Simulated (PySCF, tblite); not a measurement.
# C₇H₇N: Lewis adducts, NMR shifts, part 2 of 3

tblite 0.8.0 and PySCF 2.14.0. Atoms count from 0.

### Step 10. Single point (C7H8N−): wB97X-D3(BJ)/ma-def2-SVP in dichloromethane

Geometry: PBE0-D3(BJ)/ma-def2-SVP.

Job settings and geometry (Å):

```
{"job": {"kind": "sp", "xc": "wB97X", "basis": "ma-def2-SVP", "d3": "d3bj", "grid": 2, "solvent": "dichloromethane"}, "charge": -1, "multiplicity": 1}
C     -2.851882    -0.152545     0.242956
N     -1.861009     0.852212     0.411360
C     -0.603062     0.481568     0.212006
C     -0.146361    -0.838699    -0.158399
C      1.203374    -1.126986    -0.345773
C      2.201039    -0.159610    -0.187862
C      1.787521     1.139778     0.174454
C      0.455725     1.450886     0.365948
H     -2.888992    -0.596592    -0.785435
H     -2.740258    -1.030916     0.930055
H     -0.877060    -1.639064    -0.297281
H      1.486882    -2.149580    -0.626858
H      3.257212    -0.399570    -0.338164
H      2.540028     1.926873     0.308752
H      0.152934     2.464488     0.646957
H     -3.857859     0.265160     0.435861
```

What it wrote:

```text
final grid: 132424 points
cycle   1  E = -326.3212628703  dE = -2.751e-03  |g| = 4.092e-02  |ddm| = 1.202e+00
cycle   2  E = -326.3215611083  dE = -2.982e-04  |g| = 3.469e-02  |ddm| = 3.545e-01
cycle   3  E = -326.3218772068  dE = -3.161e-04  |g| = 7.215e-03  |ddm| = 9.195e-02
cycle   4  E = -326.3219067202  dE = -2.951e-05  |g| = 3.274e-03  |ddm| = 5.904e-02
cycle   5  E = -326.3219161240  dE = -9.404e-06  |g| = 1.060e-03  |ddm| = 4.423e-02
cycle   6  E = -326.3219170225  dE = -8.985e-07  |g| = 5.290e-04  |ddm| = 1.262e-02
cycle   7  E = -326.3219173001  dE = -2.776e-07  |g| = 1.635e-04  |ddm| = 8.602e-03
cycle   8  E = -326.3219173324  dE = -3.229e-08  |g| = 5.990e-05  |ddm| = 2.740e-03
cycle   9  E = -326.3219173358  dE = -3.407e-09  |g| = 2.539e-05  |ddm| = 8.725e-04
converged SCF energy = -326.3219173358
```

It took 11 s on 1 thread of Arm Neoverse V1, shared host; peak memory 1.1 GiB.

### Step 11. Single point (C₇H₇N): wB97X-D3(BJ)/ma-def2-SVP in dichloromethane

Geometry: PBE0-D3(BJ)/ma-def2-SVP.

Job settings and geometry (Å):

```
{"job": {"kind": "sp", "xc": "wB97X", "basis": "ma-def2-SVP", "d3": "d3bj", "grid": 2, "solvent": "dichloromethane"}, "charge": 0, "multiplicity": 1}
C     -2.820205    -0.130956     0.123666
N     -1.933258     0.655509    -0.321655
C     -0.575257     0.340563    -0.184398
C     -0.069829    -0.943621    -0.438031
C      1.293854    -1.198313    -0.306280
C      2.166423    -0.182968     0.083755
C      1.668309     1.099593     0.323509
C      0.311223     1.366431     0.172751
H     -3.879511     0.113000    -0.031942
H     -2.586961    -1.059562     0.679125
H     -0.747213    -1.733942    -0.770339
H      1.678430    -2.199218    -0.517783
H      3.234810    -0.386098     0.186457
H      2.347412     1.903503     0.617933
H     -0.089144     2.368764     0.337865
```

What it wrote:

```text
final grid: 127056 points
cycle   1  E = -325.6107206552  dE = -7.973e-04  |g| = 2.546e-02  |ddm| = 7.569e-01
cycle   2  E = -325.6107762197  dE = -5.556e-05  |g| = 2.461e-02  |ddm| = 2.271e-01
cycle   3  E = -325.6109158480  dE = -1.396e-04  |g| = 3.807e-03  |ddm| = 4.104e-02
cycle   4  E = -325.6109227996  dE = -6.952e-06  |g| = 1.474e-03  |ddm| = 3.203e-02
cycle   5  E = -325.6109241958  dE = -1.396e-06  |g| = 3.322e-04  |ddm| = 1.544e-02
cycle   6  E = -325.6109242645  dE = -6.874e-08  |g| = 1.350e-04  |ddm| = 2.409e-03
cycle   7  E = -325.6109242753  dE = -1.075e-08  |g| = 4.385e-05  |ddm| = 1.213e-03
cycle   8  E = -325.6109242765  dE = -1.200e-09  |g| = 1.480e-05  |ddm| = 2.919e-04
converged SCF energy = -325.6109242765
```

Wall time 9.6 s (1 thread of Arm Neoverse V1, shared host); peak memory 1 GiB.

### Step 12. Geometry optimisation with GFN2-xTB

This step treats C₈H₁₀N−, `CC[N-]c1ccccc1`.

Job settings and geometry (Å):

```
{"job": {"kind": "relax", "xc": "GFN2-xTB", "basis": "xTB"}, "charge": -1, "multiplicity": 1}
C     -2.804000    -0.137100     0.118400
N     -1.944000     0.664200    -0.344700
C     -0.557800     0.333000    -0.181200
C     -0.072300    -0.929000    -0.458600
C      1.290600    -1.202200    -0.294900
C      2.155400    -0.184700     0.075000
C      1.668700     1.105400     0.312500
C      0.322700     1.375400     0.177800
H     -3.870500     0.106200    -0.033200
H     -2.596300    -1.062200     0.684400
H     -0.754100    -1.737900    -0.777200
H      1.670000    -2.205900    -0.517900
H      3.223600    -0.383800     0.203100
H      2.354800     1.901600     0.609100
H     -0.096600     2.385700     0.338400
C     -2.825800    -0.777100    -1.244600
H     -1.775400    -0.964800    -1.599200
H     -3.371200    -1.758000    -1.243800
H     -3.315400    -0.103100    -1.994900
```

What it wrote:

```text
step      E/eV     max force
  0    -684.66823   14.522
  1    -686.64551    5.532
  2    -687.36244    2.993
  3    -687.91733    1.887
  4    -688.13907    1.532
  5    -688.36931    1.341
  6    -688.46165    0.663
  7    -688.51708    0.863
  8    -688.57560    0.729
  9    -688.61319    0.459
 10    -688.63609    0.388
 11    -688.66009    0.444
 12    -688.69184    0.673
 13    -688.72475    0.668
 14    -688.74699    0.388
 15    -688.75805    0.202
 16    -688.76472    0.264
 17    -688.77179    0.303
 18    -688.77738    0.198
 19    -688.78214    0.182
 20    -688.78691    0.203
 21    -688.79175    0.246
 22    -688.79572    0.173
 23    -688.79902    0.137
 24    -688.80245    0.177
 25    -688.80629    0.236
 26    -688.80988    0.187
 27    -688.81240    0.132
 28    -688.81416    0.111
 29    -688.81602    0.173
 30    -688.81817    0.186
 31    -688.82029    0.125
 32    -688.82200    0.109
 33    -688.82320    0.092
 34    -688.82415    0.100
 35    -688.82519    0.098
 36    -688.82662    0.096
 37    -688.82852    0.123
 38    -688.83056    0.151
 39    -688.83235    0.116
 40    -688.83394    0.094
 41    -688.83560    0.127
 42    -688.83765    0.136
 43    -688.84003    0.144
 44    -688.84242    0.124
 45    -688.84457    0.116
 46    -688.84638    0.143
 47    -688.84780    0.107
 48    -688.84871    0.074
 49    -688.84924    0.062
 50    -688.84959    0.048
 51    -688.84987    0.041
 52    -688.85006    0.041
 53    -688.85017    0.023
 54    -688.85023    0.020
 55    -688.85029    0.016
 56    -688.85035    0.016
 57    -688.85040    0.018
 58    -688.85044    0.020
 59    -688.85047    0.020
 60    -688.85051    0.017
 61    -688.85055    0.015
 62    -688.85059    0.012
 63    -688.85062    0.012
 64    -688.85064    0.011
 65    -688.85068    0.014
 66    -688.85072    0.020
 67    -688.85075    0.017
 68    -688.85078    0.015
 69    -688.85081    0.015
 70    -688.85084    0.016
 71    -688.85088    0.022
 72    -688.85093    0.021
 73    -688.85098    0.020
 74    -688.85104    0.017
 75    -688.85110    0.019
 76    -688.85114    0.014
 77    -688.85118    0.014
 78    -688.85120    0.014
 79    -688.85123    0.012
 80    -688.85127    0.015
 81    -688.85130    0.011
 82    -688.85132    0.008
```

Along the way: (not every step is listed)

| step | energy from step 0 (eV) | largest force (eV/Å) |
| --- | --- | --- |
| 0 | 0.0000 | 14.5217 |
| 1 | -1.9773 | 5.5322 |
| 2 | -2.6942 | 2.9935 |
| 3 | -3.2491 | 1.8872 |
| 4 | -3.4708 | 1.5322 |
| 5 | -3.7011 | 1.3406 |
| 6 | -3.7934 | 0.6630 |
| 7 | -3.8488 | 0.8630 |
| 8 | -3.9074 | 0.7287 |
| 14 | -4.0788 | 0.3875 |
| 20 | -4.1187 | 0.2035 |
| 26 | -4.1417 | 0.1869 |
| 32 | -4.1538 | 0.1087 |
| 38 | -4.1623 | 0.1506 |
| 44 | -4.1742 | 0.1242 |
| 50 | -4.1814 | 0.0483 |
| 56 | -4.1821 | 0.0163 |
| 62 | -4.1824 | 0.0122 |
| 68 | -4.1825 | 0.0146 |
| 74 | -4.1828 | 0.0172 |
| 77 | -4.1830 | 0.0136 |
| 78 | -4.1830 | 0.0136 |
| 79 | -4.1830 | 0.0121 |
| 80 | -4.1830 | 0.0153 |
| 81 | -4.1831 | 0.0112 |
| 82 | -4.1831 | 0.0077 |

Close pairs (by a distance rule), those that changed most:

| bond | before (Å) | after (Å) | change (Å) |
| --- | --- | --- | --- |
| C0–N1 | 1.263 | 1.429 | +0.166 |
| N1–C2 | 1.435 | 1.319 | -0.115 |
| C2–C3 | 1.380 | 1.432 | +0.052 |
| C15–H16 | 1.124 | 1.088 | -0.037 |
| C0–C15 | 1.506 | 1.542 | +0.036 |
| C15–H18 | 1.121 | 1.089 | -0.033 |
| C15–H17 | 1.122 | 1.093 | -0.030 |
| C3–C4 | 1.400 | 1.373 | -0.027 |

The next job starts from the end point, and lists it.

### Step 13. Vibrational analysis with GFN2-xTB

Job settings and geometry (Å):

```
{"job": {"kind": "ir", "xc": "GFN2-xTB", "basis": "xTB"}, "charge": -1, "multiplicity": 1}
C     -2.825887    -0.370723    -0.101086
N     -1.838786     0.649587     0.062381
C     -0.559396     0.329556     0.035467
C      0.022596    -0.969686    -0.119568
C      1.381676    -1.164148    -0.106181
C      2.269869    -0.106811     0.047676
C      1.739455     1.174052     0.197638
C      0.388298     1.388738     0.192888
H     -3.775525     0.036238     0.288081
H     -2.616755    -1.295645     0.479548
H     -0.621069    -1.834533    -0.243281
H      1.775305    -2.174135    -0.224022
H      3.342279    -0.272287     0.050623
H      2.417810     2.017226     0.320906
H     -0.008947     2.389830     0.312697
C     -3.058716    -0.774260    -1.570776
H     -2.145093    -1.190701    -1.989274
H     -3.858220    -1.514214    -1.655429
H     -3.326547     0.107603    -2.150022
```

What it wrote:

```text
mode    cm-1     km/mol
  1      85.7      1.08
  2     106.9      1.59
  3     174.6      1.20
  4     196.6      2.50
  5     270.0      1.43
  6     360.6      4.43
  7     385.0      1.23
  8     450.5      0.19
  9     482.6      1.46
 10     551.2      7.81
 11     584.4      0.28
 12     642.1      6.52
 13     720.0     19.69
 14     773.3      6.90
 15     785.9      4.20
 16     828.3      0.93
 17     840.9      0.49
 18     900.4      0.06
 19     904.0      0.14
 20     929.4      5.27
 21     952.0     26.51
 22    1032.4     18.39
 23    1073.5      3.30
 24    1107.5     16.69
 25    1110.3      9.12
 26    1150.4      6.30
 27    1178.6      2.07
 28    1209.7     20.16
 29    1260.0      6.32
 30    1280.8      4.46
 31    1320.6    171.84
 32    1346.0     10.01
 33    1377.6     10.22
 34    1406.3     73.58
 35    1476.6     93.36
 36    1498.3      0.86
 37    1503.9     56.36
 38    1515.2      3.34
 39    1516.7      4.99
 40    1545.9    163.69
 41    1629.6    451.55
 42    2677.6    166.29
 43    2817.2    236.41
 44    2935.3    179.58
 45    2948.5    242.71
 46    2952.0     81.82
 47    2997.7    338.21
 48    3011.4    100.78
 49    3014.5    147.78
 50    3027.9     40.70
 51    3030.9     76.51
ZPE 405.999  H(298)-E 430.742  G(298)-E 319.813 kJ/mol  S 372.06 J/(mol K)
```

Which atoms move in the most intense modes:

| cm⁻¹ | km/mol | atoms |
| --- | --- | --- |
| 1321 | 171.8 | H8 52 %, H9 17 %, C0 16 % |
| 1546 | 163.7 | C2 34 %, N1 20 %, C4 17 % |
| 1630 | 451.6 | C7 22 %, C6 21 %, C3 16 %, C2 15 % |
| 2678 | 166.3 | H9 90 % |
| 2817 | 236.4 | H8 91 % |
| 2935 | 179.6 | H11 87 % |
| 2948 | 242.7 | H17 89 % |
| 2998 | 338.2 | H12 71 %, H10 15 % |

### Step 14. Relaxing the molecule at PBE0-D3(BJ)/ma-def2-SVP

This step treats C₈H₁₀N−, `CC[N-]c1ccccc1`.

The job, as its differences from that of step 13:

```diff
@@ -1,2 +1,2 @@
-{"job": {"kind": "ir", "xc": "GFN2-xTB", "basis": "xTB"}, "charge": -1, "multiplicity": 1}
+{"job": {"xc": "PBE0", "basis": "ma-def2-SVP", "d3": "d3bj", "grid": 1, "kind": "geom"}, "charge": -1, "multiplicity": 1}
 C     -2.825887    -0.370723    -0.101086
```

What it wrote:

```text
step   0  E = -364.95554776  max force = 0.014726
step   1  E = -364.95808104  max force = 0.002154
step   2  E = -364.95812500  max force = 0.000424
step   3  E = -364.95813374  max force = 0.000254
optimisation converged
```

It took 78 s on 1 thread of Arm Neoverse V1, shared host; peak memory 0.92 GiB.

Along the way:

| step | energy from step 0 (eV) | largest force component (eV/Å) |
| --- | --- | --- |
| 0 | 0.0000 | 0.7572 |
| 1 | -0.0689 | 0.1108 |
| 2 | -0.0701 | 0.0218 |
| 3 | -0.0704 | 0.0131 |

Close pairs (by a distance rule), those that changed most:

| bond | before (Å) | after (Å) | change (Å) |
| --- | --- | --- | --- |
| C3–C4 | 1.373 | 1.392 | +0.019 |
| C5–C6 | 1.394 | 1.410 | +0.015 |
| C2–C7 | 1.430 | 1.444 | +0.014 |
| C15–H16 | 1.088 | 1.102 | +0.014 |
| C15–H18 | 1.089 | 1.102 | +0.014 |
| C6–C7 | 1.368 | 1.382 | +0.014 |
| C2–C3 | 1.432 | 1.446 | +0.014 |
| C15–H17 | 1.093 | 1.106 | +0.014 |

The final coordinates are the input of the step that follows.

| at the end point | value |
| --- | --- |
| point group (found at 0.08 Å tolerance) | C1 |
| rotational constants (GHz, main isotopes) | 3.920, 1.048, 0.885 |

### Step 15. Single point (C8H10N−): wB97X-D3(BJ)/ma-def2-SVP

Geometry: PBE0-D3(BJ)/ma-def2-SVP.

Job settings and geometry (Å):

```
{"job": {"kind": "sp", "xc": "wB97X", "basis": "ma-def2-SVP", "d3": "d3bj", "grid": 2}, "charge": -1, "multiplicity": 1}
C     -2.817756    -0.364601    -0.113188
N     -1.868425     0.686812     0.042787
C     -0.578725     0.368361     0.031893
C     -0.005752    -0.951598    -0.107289
C      1.368848    -1.168534    -0.084049
C      2.287489    -0.123525     0.067206
C      1.762126     1.178059     0.199714
C      0.401381     1.417526     0.185002
H     -3.793659    -0.026384     0.292094
H     -2.565436    -1.282714     0.475346
H     -0.665050    -1.812670    -0.242382
H      1.738270    -2.196047    -0.196140
H      3.365235    -0.307570     0.075454
H      2.447200     2.026453     0.320573
H      0.011845     2.434328     0.294580
C     -3.053303    -0.788671    -1.568801
H     -2.125900    -1.171603    -2.023617
H     -3.828701    -1.573484    -1.650200
H     -3.374919     0.082146    -2.163003
```

What it wrote:

```text
coarse grid: 15952 points
cycle   1  E = -365.4273065014  dE =  1.607e+00  |g| = 5.359e-01  |ddm| = 9.600e+00
cycle   2  E = -365.4444685082  dE = -1.716e-02  |g| = 5.601e-01  |ddm| = 1.216e+01
cycle   3  E = -365.5147878062  dE = -7.032e-02  |g| = 8.411e-02  |ddm| = 7.395e+00
cycle   4  E = -365.5165116701  dE = -1.724e-03  |g| = 3.922e-02  |ddm| = 3.592e-01
cycle   5  E = -365.5169623729  dE = -4.507e-04  |g| = 4.849e-03  |ddm| = 1.752e-01
cycle   6  E = -365.5169842237  dE = -2.185e-05  |g| = 2.688e-03  |ddm| = 6.576e-02
cycle   7  E = -365.5169896138  dE = -5.390e-06  |g| = 1.469e-03  |ddm| = 4.527e-02
final grid: 154376 points
cycle   8  E = -365.5550826195  dE = -2.209e-05  |g| = 2.625e-03  |ddm| = 1.044e-01
cycle   9  E = -365.5550839123  dE = -1.293e-06  |g| = 1.953e-03  |ddm| = 3.368e-02
cycle  10  E = -365.5550848919  dE = -9.796e-07  |g| = 3.429e-04  |ddm| = 5.490e-03
cycle  11  E = -365.5550849521  dE = -6.016e-08  |g| = 2.457e-04  |ddm| = 4.811e-03
cycle  12  E = -365.5550849784  dE = -2.639e-08  |g| = 5.923e-05  |ddm| = 4.207e-03
cycle  13  E = -365.5550849851  dE = -6.610e-09  |g| = 4.219e-05  |ddm| = 3.287e-03
converged SCF energy = -365.5550849851
```

Wall time 16 s (1 thread of Arm Neoverse V1, shared host); peak memory 1 GiB.

### Step 16. Single point (CH3−): wB97X-D3(BJ)/ma-def2-SVP

Geometry: PBE0-D3(BJ)/ma-def2-SVP.

Job settings and geometry (Å):

```
{"job": {"kind": "sp", "xc": "wB97X", "basis": "ma-def2-SVP", "d3": "d3bj", "grid": 2}, "charge": -1, "multiplicity": 1}
C      0.132473    -0.101303     0.226832
H      0.872309    -0.010293    -0.598983
H     -0.683927    -0.781647    -0.101811
H     -0.300412     0.903247     0.428426
```

What it wrote:

```text
coarse grid: 2952 points
cycle   1  E = -39.7466587367  dE = -1.791e-01  |g| = 4.457e-01  |ddm| = 1.580e+00
cycle   2  E = -39.7668168432  dE = -2.016e-02  |g| = 4.469e-01  |ddm| = 1.026e+00
cycle   3  E = -39.8245563409  dE = -5.774e-02  |g| = 2.496e-02  |ddm| = 3.962e-01
cycle   4  E = -39.8249933759  dE = -4.370e-04  |g| = 1.195e-02  |ddm| = 6.428e-02
cycle   5  E = -39.8251060202  dE = -1.126e-04  |g| = 2.253e-03  |ddm| = 4.202e-02
cycle   6  E = -39.8251141642  dE = -8.144e-06  |g| = 5.178e-04  |ddm| = 1.345e-02
final grid: 27328 points
cycle   7  E = -39.8300183918  dE = -1.992e-06  |g| = 1.078e-03  |ddm| = 4.145e-03
cycle   8  E = -39.8300186075  dE = -2.157e-07  |g| = 1.040e-03  |ddm| = 2.525e-03
cycle   9  E = -39.8300189301  dE = -3.226e-07  |g| = 1.264e-04  |ddm| = 9.587e-04
cycle  10  E = -39.8300189799  dE = -4.980e-08  |g| = 5.170e-05  |ddm| = 1.191e-03
cycle  11  E = -39.8300189909  dE = -1.099e-08  |g| = 5.523e-06  |ddm| = 8.261e-04
cycle  12  E = -39.8300189910  dE = -6.073e-11  |g| = 1.343e-06  |ddm| = 5.474e-05
converged SCF energy = -39.8300189910
```

It took 0.25 s on 1 thread of Arm Neoverse V1, shared host.

### Step 17. Single point (C₈H₁₀N−): wB97X-D3(BJ)/ma-def2-SVP in dichloromethane

Geometry: PBE0-D3(BJ)/ma-def2-SVP.

Job settings and geometry (Å):

```
{"job": {"kind": "sp", "xc": "wB97X", "basis": "ma-def2-SVP", "d3": "d3bj", "grid": 2, "solvent": "dichloromethane"}, "charge": -1, "multiplicity": 1}
C     -2.817756    -0.364601    -0.113188
N     -1.868425     0.686812     0.042787
C     -0.578725     0.368361     0.031893
C     -0.005752    -0.951598    -0.107289
C      1.368848    -1.168534    -0.084049
C      2.287489    -0.123525     0.067206
C      1.762126     1.178059     0.199714
C      0.401381     1.417526     0.185002
H     -3.793659    -0.026384     0.292094
H     -2.565436    -1.282714     0.475346
H     -0.665050    -1.812670    -0.242382
H      1.738270    -2.196047    -0.196140
H      3.365235    -0.307570     0.075454
H      2.447200     2.026453     0.320573
H      0.011845     2.434328     0.294580
C     -3.053303    -0.788671    -1.568801
H     -2.125900    -1.171603    -2.023617
H     -3.828701    -1.573484    -1.650200
H     -3.374919     0.082146    -2.163003
```

What it wrote:

```text
final grid: 154376 points
cycle   1  E = -365.6323427843  dE = -3.000e-03  |g| = 4.097e-02  |ddm| = 2.706e+00
cycle   2  E = -365.6326460061  dE = -3.032e-04  |g| = 3.512e-02  |ddm| = 5.290e-01
cycle   3  E = -365.6329643923  dE = -3.184e-04  |g| = 7.187e-03  |ddm| = 1.731e-01
cycle   4  E = -365.6329917923  dE = -2.740e-05  |g| = 3.315e-03  |ddm| = 1.044e-01
cycle   5  E = -365.6330000857  dE = -8.293e-06  |g| = 9.912e-04  |ddm| = 6.932e-02
cycle   6  E = -365.6330008302  dE = -7.445e-07  |g| = 4.959e-04  |ddm| = 1.201e-02
cycle   7  E = -365.6330010682  dE = -2.380e-07  |g| = 1.661e-04  |ddm| = 8.487e-03
cycle   8  E = -365.6330011040  dE = -3.577e-08  |g| = 5.875e-05  |ddm| = 3.840e-03
cycle   9  E = -365.6330011074  dE = -3.474e-09  |g| = 2.662e-05  |ddm| = 9.421e-04
converged SCF energy = -365.6330011074
```

It took 17 s on 1 thread of Arm Neoverse V1, shared host; peak memory 1.3 GiB.

### Step 18. Single point (CH₃−): wB97X-D3(BJ)/ma-def2-SVP in dichloromethane

Geometry: PBE0-D3(BJ)/ma-def2-SVP.

Job settings and geometry (Å):

```
{"job": {"kind": "sp", "xc": "wB97X", "basis": "ma-def2-SVP", "d3": "d3bj", "grid": 2, "solvent": "dichloromethane"}, "charge": -1, "multiplicity": 1}
C      0.132473    -0.101303     0.226832
H      0.872309    -0.010293    -0.598983
H     -0.683927    -0.781647    -0.101811
H     -0.300412     0.903247     0.428426
```

What it wrote:

```text
final grid: 27328 points
cycle   1  E = -39.9322815961  dE = -2.580e-03  |g| = 3.734e-02  |ddm| = 2.533e-01
cycle   2  E = -39.9326501904  dE = -3.686e-04  |g| = 2.649e-02  |ddm| = 8.867e-02
cycle   3  E = -39.9328949759  dE = -2.448e-04  |g| = 5.641e-03  |ddm| = 3.165e-02
cycle   4  E = -39.9329491178  dE = -5.414e-05  |g| = 1.644e-03  |ddm| = 3.786e-02
cycle   5  E = -39.9329577283  dE = -8.611e-06  |g| = 3.713e-04  |ddm| = 1.754e-02
cycle   6  E = -39.9329580287  dE = -3.004e-07  |g| = 8.903e-05  |ddm| = 3.298e-03
cycle   7  E = -39.9329580415  dE = -1.277e-08  |g| = 1.698e-05  |ddm| = 5.828e-04
cycle   8  E = -39.9329580418  dE = -3.266e-10  |g| = 1.801e-06  |ddm| = 7.586e-05
converged SCF energy = -39.9329580418
```

Wall time 0.29 s (1 thread of Arm Neoverse V1, shared host).

### Step 19. Lewis adducts: wB97X-D3(BJ)/ma-def2-SVP

This step combines the energies above: geometries from PBE0-D3(BJ)/ma-def2-SVP, zero-point and thermal terms from GFN2-xTB.

Job settings and geometry (Å):

```
{"job": {"kind": "la", "atoms": [0], "partners": ["H-", "CH3-"], "geom": {"xc": "PBE0", "basis": "ma-def2-SVP", "d3": "d3bj", "grid": 1}, "level": {"xc": "wB97X", "basis": "ma-def2-SVP", "d3": "d3bj", "solvents": ["dichloromethane"]}}, "charge": 0, "multiplicity": 1}
C     -2.820205    -0.130956     0.123666
N     -1.933258     0.655509    -0.321655
C     -0.575257     0.340563    -0.184398
C     -0.069829    -0.943621    -0.438031
C      1.293854    -1.198313    -0.306280
C      2.166423    -0.182968     0.083755
C      1.668309     1.099593     0.323509
C      0.311223     1.366431     0.172751
H     -3.879511     0.113000    -0.031942
H     -2.586961    -1.059562     0.679125
H     -0.747213    -1.733942    -0.770339
H      1.678430    -2.199218    -0.517783
H      3.234810    -0.386098     0.186457
H      2.347412     1.903503     0.617933
H     -0.089144     2.368764     0.337865
```

Output (the driver's rows laid out field by field):

```text
Lewis adducts, wB97X-D3(BJ)/ma-def2-SVP // PBE0-D3(BJ)/ma-def2-SVP

row 1
  formula                 C7H8N
  charge                  -1
  multiplicity            1
  smiles                  C[N-]c1ccccc1
  kept                    yes
  pieces                  1
  point_group             Cs
  partner                 H-
  start_atom              0
  bound_to                0 C 1.106
  nearest                 0 C 1.106
  parent_bonds_kept       yes
  electronic              259.19
  enthalpy                240.69
  free_energy             209.79
  solution                dichloromethane 138.33
  partner_charge          0.097

row 2
  formula                 C8H10N
  charge                  -1
  multiplicity            1
  smiles                  CC[N-]c1ccccc1
  kept                    yes
  pieces                  1
  point_group             C1
  partner                 CH3-
  start_atom              0
  bound_to                0 C 1.534
  nearest                 0 C 1.534
  parent_bonds_kept       yes
  electronic              318.37
  enthalpy                295.64
  free_energy             247.7
  solution                dichloromethane 211.25
  partner_charge          -0.066
```

Wall time 4.3 min (1 thread of Arm Neoverse V1, shared host).

Some single points behind these values are not shown above.

Energy given off on binding (kJ/mol, gas phase, 298 K for the thermal columns):

| partner | nearest atom | electronic | enthalpy | free energy |
| --- | --- | --- | --- | --- |
| H- | C0, 1.11 Å | 259.2 | 240.7 | 209.8 |
| CH3- | C0, 1.53 Å | 318.4 | 295.6 | 247.7 |

Enthalpies in a continuum (kJ/mol, same sign): dichloromethane: H- 138.3, CH3- 211.2.

(Continued in part 3 of 3.)
